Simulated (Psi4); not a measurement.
# triplet InH2SO: an attempt with Psi4

Wanted: the energy of InH2SO.

Program for the calculation: Psi4 1.11.

1 further run of the same task is left out (set aside as unsound or not needed).

## 1. Starting point

The species is InH2SO (5 atoms), meant as a triplet with charge 0. SMILES of the parent species: `[OH][In][SH]`. Geometry: a GFN2-xTB relaxation, a rough one for these elements and not checked as a minimum. This is one conformer, not always the lowest. That shape belongs to the parent species and isn't relaxed for this state.

Bond lengths: O1–In2 1.995 Å, In2–S3 2.571 Å, O1–H4 0.953 Å, S3–H5 1.323 Å. Angles: O1–In2–S3 98.9°, In2–O1–H4 135.0°, In2–S3–H5 85.5°.

## 2. The job

Contents of h2inos.dat:

```
memory 1600 MB

molecule {
  0 3
  O      0.134880     1.258050     0.359820
  In    -0.551890    -0.423160     1.186200
  S     -0.147150    -2.026810    -0.782080
  H      0.279490     2.148900     0.665070
  H      0.284680    -0.956990    -1.429020
  units angstrom
}

set basis def2-TZVPPD
set reference uks

result, w = energy('scf', dft_functional={"name": "SVWN5", "x_functionals": {"LDA_X": {}}, "c_functionals": {"LDA_C_VWN": {}}}, return_wfn=True)
```

The run is started by

```sh
psi4 -i h2inos.dat -o h2inos.out -n 1
```

h2inos.out:

```text
Psi4 1.11 release

qcelemental.exceptions.ValidationError: Inconsistent or unspecified chg/mult: sys chg: None, frag chg: [0.0], sys mult: None, frag mult: [3]

Printing out the relevant lines from the Psithon --> Python processed input file:
    from psi4.driver.wrapper_database import database, db, DB_RGT, DB_RXN
    from psi4.driver.wrapper_autofrag import auto_fragments
    psi4_io = core.IOManager.shared_object()
    core.set_memory_bytes(1600000000)

--> geometry("""
      0 3
      O      0.134880     1.258050     0.359820
      In    -0.551890    -0.423160     1.186200
      S     -0.147150    -2.026810    -0.782080
      H      0.279490     2.148900     0.665070

!----------------------------------------------------------------------------------!
!                                                                                  !
!  Inconsistent or unspecified chg/mult: sys chg: None, frag chg: [0.0], sys mult: !
!     None, frag mult: [3]                                                         !
!                                                                                  !
!----------------------------------------------------------------------------------!

    Psi4 run time: 0:00:00.00
```

It took 0.88 s on 1 thread of Intel Xeon Platinum 8488C (Sapphire Rapids), shared host; peak memory 0.13 GiB.

## 3. Diagnosis

The program refused the input.

The telling line is `qcelemental.exceptions.ValidationError: Inconsistent or unspecified chg/mult: sys chg: None, frag chg: [0.0], sys mult: None, frag mult: [3]`. What is wrong: the spin state typed doesn't suit the molecule. To mend it: multiplicity 2 in place of 3.
